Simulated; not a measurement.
# PaGe (ThGe-type): how the settings move a single-point run

Aim: see which settings change the result for PaGe (ThGe-type), by how much, and at what cost.

Method: reference: DFT PBE+U, scalar-relativistic, plane waves, PAW.

7 further runs of the same task are left out: 5 that didn't finish, 2 set aside as unsound or not needed.

### 1 Starting point

Symmetry: Fm-3m, No. 225, cubic system. The conventional cell has a = 5.975 Å, b = 5.975 Å, c = 5.975 Å, α = 90.00°, β = 90.00°, γ = 90.00°. Around Pa (site symmetry m-3m) lie 6 Ge at 2.99 Å. Around Ge (site symmetry m-3m) lie 6 Pa at 2.99 Å.

Coordinates:

```
CELL_PARAMETERS angstrom
0.00000 2.98729 2.98729
2.98729 0.00000 2.98729
2.98729 2.98729 0.00000
ATOMIC_POSITIONS crystal
Pa 0.50000 0.50000 0.50000
Ge 0.00000 0.00000 0.00000
```

### 2 Baseline

The input, input.yaml:

```yaml
crystal:
  lattice:
    - [0.0, 2.9872915401, 2.9872915401]
    - [2.9872915401, 0.0, 2.9872915401]
    - [2.9872915401, 2.9872915401, 0.0]
  atoms:
    - { symbol: Pa, position: [0.5, 0.5, 0.5], spin: 0.98 }
    - { symbol: Ge, position: [0.0, 0.0, 0.0] }
basis:
  ecutwfc: 420
  ecutrho_ratio: 4
kpoints:
  mp_grid: { grid: [8, 8, 8] }
  band_path:
    path:
      - [[0.0, 0.0, 0.0], [0.5, 0.0, 0.5], [0.625, 0.25, 0.625]]
      - [[0.375, 0.375, 0.75], [0.0, 0.0, 0.0], [0.5, 0.5, 0.5], [0.5, 0.25, 0.75], [0.5, 0.0, 0.5]]
    npoints: 14
hamiltonian:
  xc: pbe
  hubbard: { sites: [{ species: Pa, l: f, u_eff: 3.0 }] }
scf:
  occupations: { method: gaussian, width: 0.05 }
  lower_state_search: "off"
  n_extra_bands: 17
output:
  forces: true
  stress: true
  eigenvalues: true
  populations: true
  hubbard: { sites: [{ species: Pa, l: f }] }
  dos: { projected: true, de: 0.02, nscf_kmesh: { grid: [12, 12, 12] } }
  bader: true
  write_density: true
  write_potential: true
  elf: true
  volumetric_format: npy
magnetization:
  spin_polarized: true
checkpoint:
  read: start.run
  write: ck
  compress: false
  write_wavefunctions: false
  write_every: 100000
```

Run with:

```console
$ dft run input.yaml --threads 2 --pin off --max-ram 3072MiB --backend cpu --events-out ev --progress --plain --runs-dir out
```

The main lines of its log:

```text
[...]
Basis set: ecut = 420 eV, 1037 PW (Γ), exchange–correlation on 60×60×60 points (8 copies of the dense FFT grid, shifted against one another)
[...]
k-points: 65 of 512
[...]
SCF iter   1: F=—  HF=-17942.349869 eV  |F-HF|=—  |Δ(HF+E_count)|=         —  Δρ=4.02e-6 (↑3.65e-6 ↓4.02e-6)  dr2=4.43e-8  dr2_m=4.38e-10  M=0.986 μB ∫|m|=1.075 μB  β_m=0.30  ethr=4.01e-8  ⟨swp⟩=3.2  Hψ=29815  notcnv=0
preconditioner: auto → Kerker (q_TF=auto, 2.436 Å⁻¹)  [metal: Δε(μ)=0.026 eV  Ē_g=20.962 eV  σ=0.050 eV  W_gap=0.28  n_scr=14 (ndim 8)  ℏωp=25.4 eV  f_vac=0.000  D(μ)=1.22/eV (n_scr^D=8)]
[...]
SCF iter   2: F=-17942.349869 eV  HF=-17942.349869 eV  |F-HF|=1.13e-10  |Δ(HF+E_count)|=   1.56e-8  Δρ=3.28e-6 (↑2.91e-6 ↓3.28e-6)  dr2=2.98e-8  dr2_m=2.37e-10  M=0.986 μB ∫|m|=1.075 μB  ethr=1.64e-10  ⟨swp⟩=10.0  Hψ=20229  notcnv=0
[...]
SCF converged after 2 iterations
Magnetization: 0.9858 μB (13.9929 up, 13.0071 down)
[...]
Free energy (F): -17942.349869 eV
[...]
E sigma→0 (E₀):  -17942.349106 eV
[...]
Fermi energy:    12.751795 eV
[...]
  P = ⅓ Tr σ = -0.0001 GPa (-0.001 kbar)
[...]
```

Run time: 26 s. Hardware: 2 threads of Arm Neoverse V1, shared host; peak memory 0.7 GiB.

### 3 Changing settings: hubbard.sites [{species: Pa, l: f, u_eff: 8.0}], hubbard.double_counting fll, lower_state_search left out

The input, input.yaml:

```yaml
crystal:
  lattice:
    - [0.0, 2.9872915401, 2.9872915401]
    - [2.9872915401, 0.0, 2.9872915401]
    - [2.9872915401, 2.9872915401, 0.0]
  atoms:
    - { symbol: Pa, position: [0.5, 0.5, 0.5], spin: 2.0 }
    - { symbol: Ge, position: [0.0, 0.0, 0.0] }
basis:
  ecutwfc: 420
  ecutrho_ratio: 4
kpoints:
  mp_grid: { grid: [8, 8, 8] }
hamiltonian:
  xc: pbe
  hubbard: { sites: [{ species: Pa, l: f, u_eff: 8.0 }], double_counting: fll }
scf:
  occupations: { method: gaussian, width: 0.05 }
output:
  forces: true
  stress: true
  write_density: true
  write_potential: true
  elf: true
  volumetric_format: npy
magnetization:
  spin_polarized: true
```

Run with:

```console
$ dft run input.yaml --threads 2 --pin off --max-ram 3072MiB --backend cpu --events-out ev --progress --plain --runs-dir out
```

Standard output:

```text
Warning: RAYON_NUM_THREADS=2 ignored (pool sized by the plan → 2); use --threads N
Pa: projections on atomic orbitals take those of the free atom [Xe 4f14 5d10] 5f2 6s2 6p6 6d1 7s2, of charge +0.00 (hamiltonian.pseudopotentials.projection_atoms); the dataset's partial waves leave at most 6.5e-5 of an orbital's norm unspanned inside its sphere
Ge: projections on atomic orbitals take those of the free atom [Ar] 3d10 4s2 4p2, of charge +0.00 (hamiltonian.pseudopotentials.projection_atoms); the dataset's partial waves leave at most 1.2e-6 of an orbital's norm unspanned inside its sphere
band count auto-derived: 23, from the close of a first SCF at 19 (N_el = 27.0; filled up to band 14; 19 by the electrons, moments and atoms)
Engine: dft, aarch64-unknown-linux-gnu
Pseudopotentials: kind: paw
Pseudopotential: Pa, paw, valence charge 13, recommended cutoff 420 eV (normal), Pa.paw
Pseudopotential: Ge, paw, valence charge 14, recommended cutoff 420 eV (normal), Ge.paw
Functional definition: PBE
  parameter kappa = 0.804
  parameter beta = 0.06672455060314922
  exchange = pbe_x(kappa = kappa, mu = beta*pi^2/3)
  correlation = pbe_c(beta = beta)
Crystal: 2 atoms, lattice volume = 53.317 Å³
Basis set: ecut = 420 eV, 1037 PW (Γ), exchange–correlation on 60×60×60 points (8 copies of the dense FFT grid, shifted against one another)
Bands: 19, of which v1, the nominal top of the filled ones, is band 14 counted from 1 (13 counted from 0)
Symmetry: 48 space group operations
Space group: Fm-3m (ITA 225), of the structure as read, at distance tolerance 3.8e-5 Å
Magnetic group: BNS 225.116 (UNI 1618), of the structure as read, at distance tolerance 3.8e-5 Å
k-points: 29 of 512
Non-local potential: Pa, projectors of the file, l = 0: 3, l = 1: 2, l = 2: 2, l = 3: 3
Non-local potential: Ge, projectors of the file, l = 0: 2, l = 1: 2, l = 2: 3, l = 3: 1
PAW form: soft (Blöchl's): semilocal exchange-correlation on the pseudo side does not see the compensation charge
PAW one-centre angular grid: Pa, 590 points (default); XC on 64 Gauss nodes
PAW one-centre angular grid: Ge, 590 points (default); XC on 64 Gauss nodes
Initial density: superposition of atomic densities (chi_scale 0.1, normalization cell)
Starting moments: Σ|m| = 2 μB on 1 of 2 sites
Initial wavefunctions: pseudopotential atomic-orbital guess
Functional: x = pbe(κ = 0.804, μ = 0.2195149727645171), c = pbe(β = 0.06672455060314922)
SCF iter   1: F=—  HF=-17940.936909 eV  |F-HF|=—  |Δ(HF+E_count)|=         —  Δρ=7.05e-2 (↑7.05e-2 ↓3.07e-2)  dr2=7.07e0  dr2_m=5.10e-1  M=0.392 μB ∫|m|=0.433 μB  β_m=0.30  ethr=3.10e-3  ⟨swp⟩=4.8  Hψ=4456  notcnv=0
preconditioner: auto → Kerker (q_TF=auto, 2.436 Å⁻¹)  [metal: Δε(μ)=0.007 eV  Ē_g=18.692 eV  σ=0.050 eV  W_gap=0.08  n_scr=14 (ndim 8)  ℏωp=25.4 eV  f_vac=0.000  D(μ)=1.28/eV (n_scr^D=8)]
spin=Collinear: Kerker preconditioning applied to the charge; magnetization (m = ρ↑ − ρ↓) channel mixes plain (no charge-response kernel on spin).
SCF iter   2: F=—  HF=-17940.542382 eV  |F-HF|=—  |Δ(HF+E_count)|=   3.95e-1  Δρ=5.18e-2 (↑5.18e-2 ↓2.34e-2)  dr2=3.98e0  dr2_m=2.53e-1  M=0.377 μB ∫|m|=0.398 μB  β_m=0.30  ethr=3.10e-3  ⟨swp⟩=2.7  Hψ=2279  notcnv=0  defer=62
SCF iter   3: F=—  HF=-17939.634785 eV  |F-HF|=—  |Δ(HF+E_count)|=   9.08e-1  Δρ=2.93e-2 (↑2.93e-2 ↓1.45e-2)  dr2=1.18e0  dr2_m=7.48e-2  M=0.914 μB ∫|m|=0.925 μB  β_m=0.30  ethr=3.10e-3  ⟨swp⟩=5.1  Hψ=4339  notcnv=0  defer=64
SCF iter   4: F=—  HF=-17939.640647 eV  |F-HF|=—  |Δ(HF+E_count)|=   5.86e-3  Δρ=1.59e-2 (↑1.59e-2 ↓8.90e-3)  dr2=1.55e-1  dr2_m=5.72e-2  M=0.511 μB ∫|m|=0.518 μB  β_m=0.30  ethr=3.10e-3  ⟨swp⟩=4.0  Hψ=2591  notcnv=0  defer=56
SCF iter   5: F=—  HF=-17939.716320 eV  |F-HF|=—  |Δ(HF+E_count)|=   7.57e-2  Δρ=1.37e-2 (↑1.37e-2 ↓9.10e-3)  dr2=3.01e-1  dr2_m=1.64e-2  M=0.654 μB ∫|m|=0.673 μB  β_m=1.00  ethr=5.74e-4  ⟨swp⟩=4.5  Hψ=3128  notcnv=0  defer=56
SCF iter   6: F=—  HF=-17939.734375 eV  |F-HF|=—  |Δ(HF+E_count)|=   1.81e-2  Δρ=6.13e-3 (↑6.13e-3 ↓5.54e-3)  dr2=9.24e-2  dr2_m=3.23e-4  M=0.630 μB ∫|m|=0.638 μB  β_m=0.30  ethr=5.74e-4  ⟨swp⟩=3.3  Hψ=1927  notcnv=0  defer=55
SCF iter   7: F=—  HF=-17939.738406 eV  |F-HF|=—  |Δ(HF+E_count)|=   4.03e-3  Δρ=3.75e-3 (↑2.45e-3 ↓3.75e-3)  dr2=2.37e-2  dr2_m=5.46e-4  M=0.607 μB ∫|m|=0.611 μB  β_m=0.30  ethr=3.42e-4  ⟨swp⟩=3.1  Hψ=1560  notcnv=0  defer=55
Mixer restart at iter 7: flushing history
spin-set hold released at iteration 7 (site moments contracting): the magnetisation degrees of freedom join the quasi-Newton model from the next iteration; the mixer history was flushed
SCF iter   8: F=—  HF=-17939.748016 eV  |F-HF|=—  |Δ(HF+E_count)|=   9.61e-3  Δρ=2.76e-3 (↑1.40e-3 ↓2.76e-3)  dr2=9.32e-3  dr2_m=5.64e-4  M=0.597 μB ∫|m|=0.600 μB  β_m=0.65  ethr=8.79e-5  ⟨swp⟩=2.8  Hψ=1487  notcnv=0  defer=54
SCF iter   9: F=—  HF=-17939.763720 eV  |F-HF|=—  |Δ(HF+E_count)|=   1.57e-2  Δρ=3.98e-4 (↑3.98e-4 ↓2.46e-4)  dr2=4.36e-5  dr2_m=3.91e-5  M=0.573 μB ∫|m|=0.573 μB  β_m=0.73  ethr=3.45e-5  ⟨swp⟩=3.6  Hψ=2362  notcnv=0  defer=52
[... 5 lines left out ...]
SCF 1, on 19 bands, converged in 14 iterations: F = -17939.763975 eV; the run's SCF on all bands comes behind
The result of the SCF on 19 bands, without a stress, told ahead of the SCF on all bands, whose result is the run's:
SCF converged after 14 iterations
Magnetization: 0.5648 μB (13.7824 up, 13.2176 down)
Absolute magnetization: 0.5652 μB (∫|ρ↑−ρ↓|, with the PAW one-centre terms)
Spin contamination: 0.0343 ħ² per cell (⟨S²⟩ above its minimum at these occupations)
Per-site moments (μB) at R_I (Å): [(0.42583292242871784, 1.2322577602912501), (0.02025748570819037, 1.2322577602912501)]
Free energy (F): -17939.763975 eV
Harris-Foulkes:  -17939.763975 eV  (|F-HF|=4.10e-8)
Internal energy: -17939.761838 eV  (E = F + TS)
E sigma→0 (E₀):  -17939.762906 eV
Entropy (-TS):   -0.002137 eV (-1.068 meV/atom)
Fermi energy:    13.510475 eV
--- Per-component energies (eV) ---
  E_band       = -121.395358
  E_kinetic    = 355.108410
  E_local      = -2796.196377  (includes V_loc(G=0)·N_el)
  E_nonlocal   = 587.171690
  E_hartree    = 1187.735372
  E_xc         = -314.045818
  E_vxc        = -246.678774  (∫ρ·V_xc dr)
  E_hubbard    = 2.502683  (on-site DFT+U / exact-exchange correction)
  E_vhub       = 2.121373  (the Hubbard potential's part of the band-sum identity)
  E_paw        = -14467.366557  (= ΣΔE_a)
  E_vpaw       = -398.388761  (= ΣTr[D̂ρ^β])
  E_aug_tail   = 0.000323  (compensation charges beyond the density's cutoff)
  E_ewald      = -2494.671565
  E_smearing   = -0.002137  (= −TS)
  E_closure    = 0.000000  (closes the sum)
  Σ components = -17939.763975   (vs F -17939.763975, Δ=0.00e0)
--- Forces (eV/Å), atoms counted from 1 ---
  atom   1  Pa     0.00000000     0.00000000    -0.00000000
  atom   2  Ge    -0.00000000     0.00000000     0.00000000
  max |Σ_I F_I| component: 2.36e-29 eV/Å
--- Band table (eV; the first three rows and the last of 58) ---
  k-point 0 ↑: bands = ["-31.5048", "-10.4801", "-10.4801", "-10.4474", "-10.4474", "-10.4474", "-7.2240", "-7.2240", "-7.2240", "3.6263", "12.7286", "12.7286", "12.7286", "13.0247", "13.0247", "13.0247", "14.0379", "14.0379", "14.8284"]
  k-point 1 ↑: bands = ["-31.5025", "-10.4840", "-10.4840", "-10.4477", "-10.4469", "-10.4469", "-7.2948", "-7.2235", "-7.2235", "3.8957", "11.9312", "12.2183", "12.2183", "13.1891", "13.2824", "13.2824", "14.0239", "14.0239", "14.9052"]
  k-point 2 ↑: bands = ["-31.4969", "-10.4934", "-10.4934", "-10.4484", "-10.4455", "-10.4455", "-7.4582", "-7.2218", "-7.2218", "4.6199", "10.5552", "11.4226", "11.4226", "13.3223", "13.7268", "13.7268", "14.2148", "14.2148", "14.9956"]
  k-point 28 ↓: bands = ["-31.2298", "-10.4932", "-10.4736", "-10.4441", "-10.4441", "-10.4399", "-7.2682", "-7.2682", "-7.1427", "5.2317", "10.7851", "11.3543", "11.3543", "14.6561", "14.6561", "15.2709", "15.2709", "15.3222", "15.4355"]
Bands: 23, of which v1, the nominal top of the filled ones, is band 14 counted from 1 (13 counted from 0)
Initial density: handed on by an earlier stage of this run
Starting moments: Σ|m| = 2 μB on 1 of 2 sites; this step starts from the density that it was given
[... 2 lines left out ...]
preconditioner: auto → Kerker (q_TF=auto, 2.436 Å⁻¹)  [metal: Δε(μ)=0.023 eV  Ē_g=17.551 eV  σ=0.050 eV  W_gap=0.25  n_scr=14 (ndim 8)  ℏωp=25.4 eV  f_vac=0.000  D(μ)=1.71/eV (n_scr^D=14)]
spin=Collinear: Kerker preconditioning applied to the charge; magnetization (m = ρ↑ − ρ↓) channel mixes plain (no charge-response kernel on spin).
[... 3 lines left out ...]
SCF 2 converged in 3 iterations: F = -17939.763975 eV  dr2 = 4.63e-10
Symmetry: 16 space group operations
k-points: 59 of 512
Initial density: read from a saved state, or passed on in memory by an earlier SCF of this step, an earlier step, the calling program or the single point that the run made first
[... 1 line left out ...]
preconditioner: auto → Kerker (q_TF=auto, 2.436 Å⁻¹)  [metal: Δε(μ)=0.017 eV  Ē_g=17.844 eV  σ=0.050 eV  W_gap=0.19  n_scr=14 (ndim 8)  ℏωp=25.4 eV  f_vac=0.000  D(μ)=0.43/eV (n_scr^D=0)]
spin=Collinear: Kerker preconditioning applied to the charge; magnetization (m = ρ↑ − ρ↓) channel mixes plain (no charge-response kernel on spin).
[... 8 lines left out ...]
SCF 3 converged in 8 iterations: F = -17941.644467 eV  dr2 = 6.08e-9
Symmetry: 12 space group operations
k-points: 65 of 512
[... 1 line left out ...]
preconditioner: auto → Kerker (q_TF=auto, 2.436 Å⁻¹)  [metal: Δε(μ)=0.039 eV  Ē_g=17.840 eV  σ=0.050 eV  W_gap=0.41  n_scr=14 (ndim 8)  ℏωp=25.4 eV  f_vac=0.000  D(μ)=0.46/eV (n_scr^D=0)]
spin=Collinear: Kerker preconditioning applied to the charge; magnetization (m = ρ↑ − ρ↓) channel mixes plain (no charge-response kernel on spin).
[... 1 line left out ...]
preconditioner: auto → none  [insulator: Δε(μ)=0.054 eV  Ē_g=19.745 eV  σ=0.050 eV  W_gap=0.55  n_scr=14 (ndim 8)  ℏωp=25.4 eV  f_vac=0.000  D(μ)=0.63/eV (n_scr^D=0)  ε∞_Penn≈2.7]
[... 6 lines left out ...]
SCF 4 converged in 8 iterations: F = -17941.751646 eV  dr2 = 2.01e-9
[... 1 line left out ...]
preconditioner: auto → none  [insulator: Δε(μ)=0.198 eV  Ē_g=17.836 eV  σ=0.050 eV  W_gap=0.99  n_scr=14 (ndim 8)  ℏωp=25.4 eV  f_vac=0.000  D(μ)=0.02/eV (n_scr^D=0)  ε∞_Penn≈3.0]
[... 4 lines left out ...]
SCF iter   6: F=—  HF=-17941.673883 eV  |F-HF|=—  |Δ(HF+E_count)|=   1.24e-6  Δρ=7.75e-6 (↑7.75e-6 ↓5.65e-6)  dr2=1.77e-7  dr2_m=6.20e-9  M=1.014 μB ∫|m|=1.125 μB  ethr=1.20e-8  ⟨swp⟩=1.0  Hψ=3642  notcnv=0
SCF iter   7: F=-17941.673883 eV  HF=-17941.673883 eV  |F-HF|=9.94e-9  |Δ(HF+E_count)|=   2.61e-8  Δρ=2.17e-6 (↑2.17e-6 ↓1.74e-6)  dr2=6.20e-9  dr2_m=4.52e-10  M=1.014 μB ∫|m|=1.125 μB  ethr=3.70e-10  ⟨swp⟩=1.0  Hψ=3593  notcnv=0
iter 8 did not close the SCF: its close was put off until two iterations running show no level that it waits for move by more than its bar (scf_convergence_deferred on its scf_iter line)
SCF iter   8: F=-17941.673883 eV  HF=-17941.673883 eV  |F-HF|=9.94e-9  |Δ(HF+E_count)|=  1.46e-11  Δρ=2.17e-6 (↑2.17e-6 ↓1.74e-6)  dr2=6.20e-9  dr2_m=4.53e-10  M=1.014 μB ∫|m|=1.125 μB  ethr=2.30e-11  ⟨swp⟩=1.0  Hψ=3836  notcnv=0
iter 9 did not close the SCF: its close was put off until two iterations running show no level that it waits for move by more than its bar (scf_convergence_deferred on its scf_iter line)
SCF iter   9: F=-17941.673883 eV  HF=-17941.673883 eV  |F-HF|=9.57e-10  |Δ(HF+E_count)|=   2.33e-9  Δρ=5.95e-7 (↑5.95e-7 ↓4.80e-7)  dr2=1.11e-9  dr2_m=2.82e-11  M=1.014 μB ∫|m|=1.125 μB  ethr=2.30e-11  ⟨swp⟩=1.0  Hψ=3631  notcnv=0
SCF iter  10: F=-17941.673883 eV  HF=-17941.673883 eV  |F-HF|=2.55e-11  |Δ(HF+E_count)|=  2.62e-10  Δρ=1.38e-7 (↑1.38e-7 ↓8.87e-8)  dr2=2.22e-11  dr2_m=2.60e-12  M=1.014 μB ∫|m|=1.125 μB  ethr=4.10e-12  ⟨swp⟩=1.0  Hψ=3197  notcnv=0
SCF 5 converged in 10 iterations: F = -17941.673883 eV  dr2 = 2.22e-11
iter 1 solved again at ethr=2.46e-8 eV; its pass at ethr=3.10e-3 eV (dr2=6.63e-6 eV) is discarded
SCF iter   1: F=—  HF=-17941.751646 eV  |F-HF|=—  |Δ(HF+E_count)|=         —  Δρ=1.11e-6 (↑9.37e-7 ↓1.11e-6)  dr2=2.47e-9  dr2_m=7.51e-11  M=0.999 μB ∫|m|=1.104 μB  β_m=0.30  ethr=2.46e-8  ⟨swp⟩=4.2  Hψ=21513  notcnv=0
preconditioner: auto → Kerker (q_TF=auto, 2.436 Å⁻¹)  [metal: Δε(μ)=0.042 eV  Ē_g=18.914 eV  σ=0.050 eV  W_gap=0.43  n_scr=14 (ndim 8)  ℏωp=25.4 eV  f_vac=0.000  D(μ)=0.57/eV (n_scr^D=0)]
spin=Collinear: Kerker preconditioning applied to the charge; magnetization (m = ρ↑ − ρ↓) channel mixes plain (no charge-response kernel on spin).
SCF iter   2: F=-17941.751646 eV  HF=-17941.751646 eV  |F-HF|=5.71e-10  |Δ(HF+E_count)|=   1.98e-8  Δρ=7.63e-7 (↑6.30e-7 ↓7.63e-7)  dr2=1.02e-9  dr2_m=4.53e-11  M=0.999 μB ∫|m|=1.104 μB  ethr=9.14e-12  ⟨swp⟩=9.9  Hψ=16285  notcnv=0
SCF 6 converged in 2 iterations: F = -17941.751646 eV  dr2 = 1.02e-9
SCF converged after 2 iterations
Stability not told: the lowest value that the SCF's own minimisation read on its close, 7.6e-2 (residual 1.9e-4), is positive but too near zero to vouch for directions that it does not look along: no lower mode is shown, and none is ruled out
Magnetization: 0.9986 μB (13.9993 up, 13.0007 down)
Absolute magnetization: 1.0875 μB (∫|ρ↑−ρ↓|, with the PAW one-centre terms)
Spin contamination: 0.0123 ħ² per cell (⟨S²⟩ above its minimum at these occupations)
Per-site moments (μB) at R_I (Å): [(0.9295253083296872, 1.2322577602912501), (-0.023050317013382, 1.2322577602912501)]
Free energy (F): -17941.751646 eV
Harris-Foulkes:  -17941.751646 eV  (|F-HF|=5.71e-10)
Internal energy: -17941.750935 eV  (E = F + TS)
E sigma→0 (E₀):  -17941.751291 eV
Entropy (-TS):   -0.000711 eV (-0.356 meV/atom)
Fermi energy:    13.138986 eV
--- Per-component energies (eV) ---
  E_band       = -118.369859
  E_kinetic    = 355.894009
  E_local      = -2817.541632  (includes V_loc(G=0)·N_el)
  E_nonlocal   = 604.465780
  E_hartree    = 1197.172941
  E_xc         = -310.429228
  E_vxc        = -242.285977  (∫ρ·V_xc dr)
  E_hubbard    = 0.565626  (on-site DFT+U / exact-exchange correction)
  E_vhub       = -3.330266  (the Hubbard potential's part of the band-sum identity)
  E_paw        = -14477.207190  (= ΣΔE_a)
  E_vpaw       = -409.918481  (= ΣTr[D̂ρ^β])
  E_aug_tail   = 0.000323  (compensation charges beyond the density's cutoff)
  E_ewald      = -2494.671565
  E_smearing   = -0.000711  (= −TS)
  E_closure    = -0.000000  (closes the sum)
  Σ components = -17941.751646   (vs F -17941.751646, Δ=0.00e0)
--- Forces (eV/Å), atoms counted from 1 ---
  atom   1  Pa     0.00000000    -0.00000000     0.00000000
  atom   2  Ge    -0.00000000    -0.00000000     0.00000000
  max |Σ_I F_I| component: 2.45e-29 eV/Å
--- Stress (GPa, compression-positive) ---
        2.445996      -0.192420      -0.192420
       -0.192420       2.445996      -0.192420
       -0.192420      -0.192420       2.445996
  P = ⅓ Tr σ = 2.4460 GPa (24.460 kbar)
--- Band table (eV; the first three rows and the last of 130) ---
  k-point 0 ↑: bands = ["-30.1167", "-10.6889", "-10.6889", "-10.6576", "-10.6576", "-10.6574", "-6.2371", "-6.2222", "-6.2222", "3.5398", "7.9704", "13.2173", "13.3011", "13.3011", "13.9354", "13.9354", "14.3583", "14.3583", "15.7590", "16.3641", "17.0242", "17.0242", "17.0538"]
  k-point 1 ↑: bands = ["-30.1140", "-10.6919", "-10.6915", "-10.6577", "-10.6571", "-10.6569", "-6.3088", "-6.2363", "-6.2235", "3.8182", "8.0204", "12.2865", "12.6564", "13.0028", "13.6886", "13.7551", "14.2557", "15.5612", "16.3974", "16.8119", "17.0344", "17.0525", "17.1791"]
  k-point 2 ↑: bands = ["-30.1075", "-10.6992", "-10.6977", "-10.6580", "-10.6557", "-10.6557", "-6.5021", "-6.2388", "-6.2263", "4.5567", "8.1687", "10.7399", "11.6209", "11.9290", "14.3501", "14.3961", "14.5380", "16.4486", "16.6279", "16.9097", "17.0523", "17.1224", "17.3583"]
  k-point 64 ↓: bands = ["-29.5750", "-10.7088", "-10.7088", "-10.6656", "-10.6584", "-10.6584", "-6.3706", "-5.8081", "-5.8081", "6.1299", "8.6504", "10.8580", "10.8580", "16.2188", "16.2188", "16.5537", "16.8409", "16.8409", "17.0565", "17.1932", "17.1932", "17.2979", "17.4789"]
Occupation matrices written to <dir>
```

Wall time 65 s (2 threads of Arm Neoverse V1, shared host); peak memory 0.7 GiB.

Changing the Hubbard U and search for lower states moves the energy by +299.1 meV/atom, and the pressure goes from 0.0 to 2.4 GPa. The U term adds an energy of its own, so the shift says nothing about which run is better. Its first SCF ended 1.988 eV higher; the search for a lower state found the one reported.

(Part 1 of 2 ends here.)
